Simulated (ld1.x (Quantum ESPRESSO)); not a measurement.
# Pseudopotential generation for Eu: ultrasoft, PBE

Do these settings give a usable potential? It is generated, then checked for transferability, scattering, ghosts and hardness.

Program: ld1.x (Quantum ESPRESSO) 7.5. Reference atom: PBE, scalar-relativistic, spherical and spin-unpolarised. All values are calculated.

### Step 1. The atom and the settings

The settings as typed:

```
element                 : europium (Eu, Z = 63)
type                    : ultrasoft
frozen core             : [Kr]
valence charge          : 27
reference configuration : 4d10 4f7 5s2 5p6 5d0 6s2 6p0
partial waves           : 5s (bound): rcut 1.85, rcutus 2.10 bohr; 6s (bound): rcut 1.85, rcutus 2.10 bohr; 5p (bound): rcut 3.00, rcutus 3.35 bohr; 6p (bound, empty): rcut 3.00, rcutus 3.35 bohr; 4d (bound): rcut 0.90, rcutus 1.05 bohr; 5d (bound, empty): rcut 0.90, rcutus 1.05 bohr; 4f (bound): rcut 1.10, rcutus 1.15 bohr; 4f channel at 1.75 Ry: rcut 1.10, rcutus 1.15 bohr
local potential         : all-electron potential smoothed inside 1.50 bohr (lloc = -1)
core correction         : not asked for
augmentation charge     : PSQ, radius 1.00 bohr
```

The nodes and maxima of the atom's own shells, from an earlier all-electron run, set the scale for the radii.

All-electron outer shells of the reference configuration (PBE, scalar-relativistic, ld1.x):

```json
{"shell": "4s", "level (eV)": "-347.00", "outermost node (bohr)": "0.29", "outermost maximum (bohr)": "0.53"}
{"shell": "4p", "level (eV)": "-258.32", "outermost node (bohr)": "0.30", "outermost maximum (bohr)": "0.55"}
{"shell": "4d", "level (eV)": "-134.83", "outermost node (bohr)": "0.27", "outermost maximum (bohr)": "0.57"}
{"shell": "5s", "level (eV)": "-44.66", "outermost node (bohr)": "0.67", "outermost maximum (bohr)": "1.23"}
{"shell": "5p", "level (eV)": "-23.77", "outermost node (bohr)": "0.72", "outermost maximum (bohr)": "1.41"}
{"shell": "6s", "level (eV)": "-3.62", "outermost node (bohr)": "1.67", "outermost maximum (bohr)": "3.60"}
{"shell": "4f", "level (eV)": "-2.72", "outermost node (bohr)": "–", "outermost maximum (bohr)": "0.60"}
{"shell": "5d", "level (eV)": "-1.56", "outermost node (bohr)": "0.82", "outermost maximum (bohr)": "2.16"}
{"shell": "6p", "level (eV)": "-1.20", "outermost node (bohr)": "2.02", "outermost maximum (bohr)": "4.93"}
```

### Step 2. The generation run

Eu.in reads:

```
 &input
   title='Eu', zed=63., rel=1, dft='PBE', iswitch=3,
   config='[Xe] 4f7 5d0 6s2 6p0',
   nld=4, rlderiv=3.65, eminld=-12.0, emaxld=5.0, deld=0.04
 /
 &inputp
   pseudotype=3, tm=.true., lloc=-1, rcloc=1.50,
   nlcc=.false.,
   which_augfun='PSQ', rmatch_augfun=1.00,
   file_pseudopw='Eu.UPF', file_wfcaegen='ae.wfc', file_wfcncgen='nc.wfc', file_beta='beta', file_chi='chi', file_wfcusgen='us.wfc'
 /
8
5S  1  0   2.00   0.00  1.85  2.10  0.0
6S  2  0   2.00   0.00  1.85  2.10  0.0
5P  2  1   6.00   0.00  3.00  3.35  0.0
6P  3  1   0.00   0.00  3.00  3.35  0.0
4D  3  2  10.00   0.00  0.90  1.05  0.0
5D  4  2   0.00   0.00  0.90  1.05  0.0
4F  4  3   7.00   0.00  1.10  1.15  0.0
4F  4  3   0.00   1.75  1.10  1.15  0.0
 &test
   configts(1)='4d10 4f7 5s2 5p6 5d0 6s2 6p0'
 /
```

The run is started by

```console
$ ld1.x < Eu.in > Eu.out
```

Output in Eu.out (without the banner and most projector matrices):

```text
     Program LD1 v.7.5
     --------------------------- All-electron run ----------------------------

     Eu
     scalar relativistic calculation

     atomic number is 63.00
     dft =PBE   lsd =0 sic =0 latt =0  beta=0.20 tr2=1.0E-14
     Exchange-correlation= PBE
                           (   1   4   3   4   0   0   0)
     mesh =1261 r(mesh) = 100.16965 a.u. xmin = -7.00 dx = 0.01250
     1 Ry =  13.60569312 eV, c = 137.03599908

     n l     nl                  e(Ry)          e(Ha)          e(eV)
     1 0     1S 1( 2.00)     -3555.2366     -1777.6183    -48371.4578
     2 0     2S 1( 2.00)      -583.8115      -291.9057     -7943.1601
     2 1     2P 1( 6.00)      -520.1192      -260.0596     -7076.5819
     3 0     3S 1( 2.00)      -128.4701       -64.2351     -1747.9252
     3 1     3P 1( 6.00)      -108.6520       -54.3260     -1478.2859
     4 0     4S 1( 2.00)       -25.5039       -12.7520      -346.9986
     4 1     4P 1( 6.00)       -18.9862        -9.4931      -258.3200
     3 2     3D 1(10.00)       -82.1721       -41.0860     -1118.0082
     5 0     5S 1( 2.00)        -3.2828        -1.6414       -44.6643
     5 1     5P 1( 6.00)        -1.7473        -0.8736       -23.7732
     4 2     4D 1(10.00)        -9.9095        -4.9548      -134.8257
     4 3     4F 1( 7.00)        -0.1997        -0.0998        -2.7164
     5 2     5D 1( 0.00)        -0.1144        -0.0572        -1.5568
     6 0     6S 1( 2.00)        -0.2663        -0.1331        -3.6227
     6 1     6P 1( 0.00)        -0.0879        -0.0440        -1.1962

     final scf error:  7.6E-16 reached in  30 iterations

     Etot =  -21688.134433 Ry,  -10844.067217 Ha, -295082.101508 eV

     Ekin =   23237.148930 Ry,   11618.574465 Ha,  316157.517392 eV
     Encl =  -52865.583343 Ry,  -26432.791672 Ha, -719272.903739 eV
     Eh   =    8424.299131 Ry,    4212.149565 Ha,  114618.428746 eV
     Exc  =    -483.999150 Ry,    -241.999575 Ha,   -6585.143907 eV

     normalization and overlap integrals

     s(1S/1S) =  1.000000  <r> =   0.0223  <r2> =    0.0007  r(max) =   0.0142
     s(2S/2S) =  1.000000  <r> =   0.0951  <r2> =    0.0107  r(max) =   0.0806
     s(2P/2P) =  1.000000  <r> =   0.0839  <r2> =    0.0086  r(max) =   0.0652
     s(3S/3S) =  1.000000  <r> =   0.2495  <r2> =    0.0711  r(max) =   0.2275
     s(3P/3P) =  1.000000  <r> =   0.2480  <r2> =    0.0713  r(max) =   0.2247
     s(4S/4S) =  1.000000  <r> =   0.5660  <r2> =    0.3615  r(max) =   0.5256
     s(4P/4P) =  1.000000  <r> =   0.5994  <r2> =    0.4086  r(max) =   0.5526
     s(3D/3D) =  1.000000  <r> =   0.2259  <r2> =    0.0600  r(max) =   0.1839
     s(5S/5S) =  1.000000  <r> =   1.3808  <r2> =    2.1470  r(max) =   1.2298
     s(5P/5P) =  1.000000  <r> =   1.6302  <r2> =    3.0277  r(max) =   1.4111
     s(4D/4D) =  1.000000  <r> =   0.6541  <r2> =    0.4967  r(max) =   0.5737
     s(4F/4F) =  1.000000  <r> =   0.9778  <r2> =    1.3493  r(max) =   0.5956
     s(5D/5D) =  1.000000  <r> =   3.3753  <r2> =   14.4915  r(max) =   2.1584
     s(6S/6S) =  1.000000  <r> =   4.2666  <r2> =   20.7166  r(max) =   3.6034
     s(6P/6P) =  1.000000  <r> =   6.0331  <r2> =   41.9713  r(max) =   4.9252

     ------------------------ End of All-electron run ------------------------

     --------------------- Generating US pseudopotential ---------------------

      Generating local potential from pseudized AE potential:
      Matching radius rcloc =   1.5000

      Local pseudo, rcloc= 1.502 Estimated cut-off energy=    11.04 Ry
      Wfc-us  5S rcutus= 2.079  Estimated cut-off energy=    12.53 Ry
      Wfc-us  6S rcutus= 2.079  Estimated cut-off energy=    24.72 Ry
      Wfc-us  5P rcutus= 3.343  Estimated cut-off energy=     7.96 Ry
      Wfc-us  6P rcutus= 3.343  Estimated cut-off energy=    14.93 Ry
      Wfc-us  4D rcutus= 1.059  Estimated cut-off energy=   108.84 Ry
      Wfc-us  5D rcutus= 1.059  Estimated cut-off energy=   190.73 Ry
      Wfc-us  4F rcutus= 1.141  Estimated cut-off energy=   120.65 Ry
      Wfc-us  4F rcutus= 1.141  Estimated cut-off energy=   144.89 Ry

     Q pseudized with Bessel functions
     Expected ecutrho=     604.9925 due to l1=  3   l2=  3

     ------------------- End of pseudopotential generation -------------------

     [... the all-electron block is printed once more ...]


     Computing logarithmic derivative in   3.67163
     Computing logarithmic derivative in   3.67163
     Computing the partial wave expansion
     R is outside the sphere for l=    0 j= 0.00
     R is outside the sphere for l=    0 j= 0.00
     R is outside the sphere for l=    1 j= 0.00
     R is outside the sphere for l=    1 j= 0.00
     R is outside the sphere for l=    2 j= 0.00
     R is outside the sphere for l=    2 j= 0.00
     R is outside the sphere for l=    3 j= 0.00
     R is outside the sphere for l=    3 j= 0.00

     ---------------------- Testing the pseudopotential ----------------------

     Eu
     scalar relativistic calculation

     atomic number is 63.00   valence charge is 27.00
     dft =PBE   lsd =0 sic =0 latt =0  beta=0.20 tr2=1.0E-14
     mesh =1261 r(mesh) = 100.16965 xmin = -7.00 dx = 0.01250

     n l     nl             e AE (Ry)        e PS (Ry)    De AE-PS (Ry)
     3 2     4D   1(10.00)       -9.90950       -9.90939       -0.00012
     4 3     4F   1( 7.00)       -0.19965       -0.19956       -0.00010
     1 0     5S   1( 2.00)       -3.28277       -3.28270       -0.00006
     2 1     5P   1( 6.00)       -1.74730       -1.74725       -0.00004
     4 2     5D   1( 0.00)       -0.11443       -0.11439       -0.00003
     2 0     6S   1( 2.00)       -0.26626       -0.26625       -0.00001
     3 1     6P   1( 0.00)       -0.08792       -0.08791       -0.00000

     eps = 1.1E-15  iter =  9

     Etot =  -21688.134433 Ry,  -10844.067217 Ha, -295082.101508 eV
     Etotps =  -717.850429 Ry,    -358.925215 Ha,   -9766.852650 eV

     Ekin =     212.445801 Ry,     106.222900 Ha,    2890.472373 eV
     Encl =   -1485.780401 Ry,    -742.890200 Ha,  -20215.072183 eV
     Ehrt =     615.911329 Ry,     307.955665 Ha,    8379.900534 eV
     Ecxc =     -52.220080 Ry,     -26.110040 Ha,    -710.490390 eV
     Epseu=      -8.207078 Ry,      -4.103539 Ha,    -111.662984 eV

     ---------------------- End of pseudopotential test ----------------------
```

Wall time 1.4 s (1 thread of Neoverse-V2, shared host). This counts the later configuration tests of the new file too.

Partial waves on a coarse radial grid (AE all-electron, PS pseudo):

```tsv
r (bohr)	6s AE	6s PS	5d AE	5d PS
0.168	-0.0983	-0.1548	0.1342	-0.0651
0.335	0.0801	-0.2872	-0.1132	-0.3311
0.503	0.1342	-0.3816	-0.2226	-0.5004
0.670	-0.0165	-0.4271	-0.1365	-0.3160
0.838	-0.1677	-0.4234	0.0209	-0.0124
1.005	-0.2402	-0.3768	0.1756	0.1756
1.172	-0.2366	-0.2989	0.3036	0.3036
1.340	-0.1796	-0.2019	0.4005	0.4005
1.508	-0.0928	-0.0976	0.4685	0.4685
1.675	0.0051	0.0055	0.5127	0.5127
1.842	0.1029	0.1034	0.5388	0.5388
2.010	0.1943	0.1943	0.5514	0.5514
2.178	0.2751	0.2751	0.5543	0.5543
2.345	0.3437	0.3437	0.5503	0.5503
2.512	0.4005	0.4005	0.5416	0.5416
2.680	0.4462	0.4462	0.5298	0.5298
2.848	0.4818	0.4818	0.5159	0.5159
3.015	0.5081	0.5081	0.5010	0.5010
3.182	0.5267	0.5267	0.4855	0.4855
3.350	0.5385	0.5385	0.4696	0.4696
3.518	0.5443	0.5443	0.4535	0.4535
3.685	0.5450	0.5450	0.4375	0.4375
3.852	0.5412	0.5412	0.4215	0.4215
4.020	0.5335	0.5335	0.4054	0.4054
4.188	0.5226	0.5226	0.3893	0.3893
4.355	0.5091	0.5091	0.3734	0.3734
```

### Step 3. Transferability test

Eu.test.in reads:

```
 &input
   title='Eu', zed=63., rel=1, dft='PBE', iswitch=2,
   config='[Xe] 4f7 5d0 6s2 6p0'
 /
 &test
   file_pseudo='Eu.UPF', nconf=8,
   configts(1)='4d10 4f7 5s2 5p6 5d0 6s2 6p0',
   configts(2)='4d10 4f7 5s2 5p6 5d0 6s1 6p0',
   configts(3)='4d10 4f7 5s2 5p6 5d0 6s0 6p0',
   configts(4)='4d10 4f6 5s2 5p6 5d0 6s0 6p0',
   configts(5)='4d9 4f7 5s2 5p6 5d0 6s2 6p0',
   configts(6)='4d10 4f7 5s2 5p6 5d0.5 6s1.5 6p0',
   configts(7)='4d10 4f6 5s2 5p6 5d1 6s2 6p0',
   configts(8)='4d10 4f5 5s2 5p6 5d0 6s0 6p0'
 /
```

The run is started by

```console
$ ld1.x < Eu.test.in > Eu.test.out
```

Eu.test.out, the pseudopotential blocks, shortened:

```text
     ---------------------- Testing the pseudopotential ----------------------

     Eu
     scalar relativistic calculation

     atomic number is 63.00   valence charge is 27.00
     dft =PBE   lsd =0 sic =0 latt =0  beta=0.20 tr2=1.0E-14
     mesh =1261 r(mesh) = 100.16965 xmin = -7.00 dx = 0.01250

     n l     nl             e AE (Ry)        e PS (Ry)    De AE-PS (Ry)
     3 2     4D   1(10.00)       -9.90950       -9.90939       -0.00012
     4 3     4F   1( 7.00)       -0.19965       -0.19956       -0.00010
     1 0     5S   1( 2.00)       -3.28277       -3.28270       -0.00006
     2 1     5P   1( 6.00)       -1.74730       -1.74725       -0.00004
     4 2     5D   1( 0.00)       -0.11443       -0.11439       -0.00003
     2 0     6S   1( 2.00)       -0.26626       -0.26625       -0.00001
     3 1     6P   1( 0.00)       -0.08792       -0.08791       -0.00000

     eps = 1.1E-15  iter =  9

     Etot =  -21688.134426 Ry,  -10844.067213 Ha, -295082.101416 eV
     Etotps =  -717.850429 Ry,    -358.925215 Ha,   -9766.852650 eV

     Ekin =     212.445801 Ry,     106.222900 Ha,    2890.472373 eV
     Encl =   -1485.780401 Ry,    -742.890200 Ha,  -20215.072184 eV
     Ehrt =     615.911329 Ry,     307.955665 Ha,    8379.900535 eV
     Ecxc =     -52.220080 Ry,     -26.110040 Ha,    -710.490390 eV
     Epseu=      -8.207078 Ry,      -4.103539 Ha,    -111.662984 eV

     ---------------------- End of pseudopotential test ----------------------

     ---------------------- Testing the pseudopotential ----------------------

     Eu
     [...]
     n l     nl             e AE (Ry)        e PS (Ry)    De AE-PS (Ry)
     3 2     4D   1(10.00)      -10.36329      -10.36687        0.00358
     4 3     4F   1( 7.00)       -0.65419       -0.65680        0.00260
     1 0     5S   1( 2.00)       -3.74202       -3.74423        0.00222
     2 1     5P   1( 6.00)       -2.20537       -2.20788        0.00250
     4 2     5D   1( 0.00)       -0.52385       -0.52436        0.00052
     2 0     6S   1( 1.00)       -0.62670       -0.62686        0.00017
     3 1     6P   1( 0.00)       -0.39243       -0.39548        0.00304

     eps = 5.3E-15  iter = 12

     Etot =  -21687.692061 Ry,  -10843.846031 Ha, -295076.082731 eV
     Etotps =  -717.407853 Ry,    -358.703927 Ha,   -9760.831094 eV
     dEtot_ae =       0.442365 Ry
     dEtot_ps =       0.442576 Ry,   Delta E=      -0.000211 Ry

     [...]
     ---------------------- End of pseudopotential test ----------------------
```

6 tests gave no usable energy difference (4d10 4f7 5s2 5p6 5d0 6s0 6p0; 4d10 4f6 5s2 5p6 5d0 6s0 6p0; 4d9 4f7 5s2 5p6 5d0 6s2 6p0; 4d10 4f7 5s2 5p6 5d0.5 6s1.5 6p0; others); the test run stopped with "negative rho".

Excitation and ionisation energies from 4d10 4f7 5s2 5p6 5d0 6s2 6p0, with the error of the potential.

```csv
valence configuration,charge,ΔE all-electron (eV),error AE − PS (meV)
4d10 4f7 5s2 5p6 5d0 6s1 6p0,+1,6.019,-2.9
```

### Step 4. Does it scatter like the atom?

Taken from the files of the generation run. The phase is arctan(r·u′/u) with u = r·R, unwrapped, with energies in Ry. A pole is an energy at which the radial function vanishes at the test radius. The pseudo phase is shifted by a multiple of π to meet the all-electron one at the reference energy. Levels narrower than the energy grid can be missing from the poles. Left out: s, p, where the overlap operator is not positive , so their phases aren't trusted. The last column is the largest difference on the grid between −1 and +1 Ry.

| channel | radius (bohr) | reference (Ry) | poles AE | poles PS | window around the reference with phases within 0.05 rad (Ry) | largest difference near zero (rad) |
| --- | --- | --- | --- | --- | --- | --- |
| d | 3.67 | -0.11 | 0.25, 3.46 | 0.25, 3.46 | the whole range | 0.000 |
| f | 3.67 | -0.20 | -0.17, 2.25 | -0.17, 2.25 | the whole range | 0.000 |

Phases (rad) along the scan:

```tsv
E (Ry)	f AE	f PS	d AE	d PS
-12.00	1.494	1.494	1.492	1.492
-11.52	1.492	1.492	1.490	1.490
-11.04	1.490	1.490	1.489	1.489
-10.56	1.489	1.489	1.487	1.487
-10.08	1.487	1.487	1.485	1.485
-9.60	1.485	1.485	1.483	1.483
-9.12	1.483	1.483	1.480	1.480
-8.64	1.480	1.480	1.478	1.478
-8.16	1.478	1.478	1.475	1.475
-7.68	1.475	1.475	1.472	1.472
-7.20	1.472	1.472	1.469	1.469
-6.72	1.469	1.469	1.465	1.465
-6.24	1.465	1.465	1.461	1.461
-5.76	1.461	1.461	1.456	1.456
-5.28	1.457	1.457	1.451	1.451
-4.80	1.452	1.452	1.445	1.445
-4.32	1.446	1.446	1.438	1.438
-3.84	1.439	1.439	1.430	1.430
-3.36	1.431	1.431	1.420	1.420
-2.88	1.422	1.422	1.408	1.408
-2.40	1.410	1.410	1.391	1.391
-1.92	1.394	1.394	1.368	1.368
-1.44	1.374	1.374	1.333	1.333
-0.96	1.343	1.343	1.265	1.265
-0.48	1.287	1.287	1.044	1.044
0.00	-1.879	-1.879	-1.222	-1.222
0.48	-2.088	-2.088	-1.692	-1.692
0.96	-3.007	-3.006	-1.907	-1.907
1.44	-4.353	-4.353	-2.580	-2.579
1.92	-4.627	-4.627	-4.190	-4.189
2.40	-4.745	-4.745	-4.526	-4.526
2.88	-4.848	-4.848	-4.638	-4.638
3.36	-5.039	-5.039	-4.702	-4.702
3.84	-6.238	-6.236	-4.751	-4.751
4.32	-7.535	-7.534	-4.802	-4.801
4.80	-7.721	-7.721	-4.873	-4.872
```

### Step 5. Cutoff and ghost test in a Bessel basis

A separate test, outside the generator: the pseudo-atom's Hamiltonian at the reference potential is diagonalised in spherical Bessel functions j_l(qr) that vanish at 20 bohr, with q² up to the cutoff.

No cutoffs are read. The overlap operator is not positive in s, p (lowest eigenvalue -1.227), so the test is not defined there. The ghost test is not conclusive.

### Step 6. Outcome

```
                                                quantity                                                          value
                                                 cutoffs                                                 not determined
                                            bound ghosts                                                 not determined
                            largest test error (AE − PS)  -2.9 meV, for 4d10 4f7 5s2 5p6 5d0 6s1 6p0 (6 tests unsolved)
largest phase difference near zero energy, channels read                                                      0.000 rad
         lowest eigenvalue of the overlap (Bessel basis)                                                     -1.227 (s)
               density cutoff estimated by the generator                                                         605 Ry
```

**Reading.** The overlap operator is not positive definite in s, p, so a plane-wave run would break down once the basis is large enough. The worst unpolarised test, 4d10 4f7 5s2 5p6 5d0 6s1 6p0, is off by 2.9 meV on 6.0 eV; by total energies transferability rates as very good where solved. The test run broke off, so later configurations gave nothing; the verdict rests on few tests. No cutoffs are read. Ghosts could not be judged. Near zero energy the phases of the channels with partial waves that could be evaluated agree within 0.001 rad. All of this concerns the isolated atom, not yet a solid.
